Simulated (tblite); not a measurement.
# C2H9F3Si3: the cost of one run

Programs: tblite 0.8.0 and PySCF 2.14.0, with density-fitted response routines of our own. Each step states its level of theory. These are calculated values for one molecule, in the gas phase or a continuum, unless marked as measured. Atoms are numbered from 0 throughout.

### 1 The starting structure

17 atoms, charge 0, multiplicity 1; geometry from: force field or distance geometry start.

Bonds of the start (Å): F0–C1 1.38, C1–F2 1.35, C1–F3 1.39, C1–Si4 1.85, Si4–C5 1.83, C5–Si6 1.84, C5–Si7 1.89, Si4–H8 1.48, Si4–H9 1.48, C5–H10 1.12, Si6–H11 1.46, Si6–H12 1.47, Si6–H13 1.48, Si7–H14 1.46, Si7–H15 1.48, Si7–H16 1.48.

### 2 Geometry optimisation with GFN2-xTB

Job settings and geometry (Å):

```
{"job": {"kind": "relax", "xc": "GFN2-xTB", "basis": "xTB"}, "charge": 0, "multiplicity": 1}
F     -2.423600     0.051400     1.072300
C     -2.298700    -0.695200    -0.083000
F     -2.851300    -0.115500    -1.175900
F     -2.968100    -1.877500     0.205200
Si    -0.535800    -1.168800    -0.394200
C      0.644300     0.226400    -0.521300
Si     0.083700     1.849500     0.141600
Si     2.226900    -0.316800     0.355000
H     -0.100900    -2.036800     0.721300
H     -0.399000    -1.983700    -1.621900
H      0.882700     0.395200    -1.601000
H     -0.908600     1.772300     1.207200
H     -0.444400     2.721600    -0.919600
H      1.252600     2.574100     0.696100
H      3.398700    -0.195100    -0.501400
H      2.362300     0.518600     1.569400
H      2.072400    -1.707600     0.840200
```

On the command line:

```sh
OMP_NUM_THREADS=1 python probes_run.py task.json out
```

This one command runs all jobs of the session in turn.

Q: Estimate the wall time and peak memory of this first job on 1 thread of Arm Neoverse N1, shared host.

About 2.4 s, with a peak of 0.18 GiB.
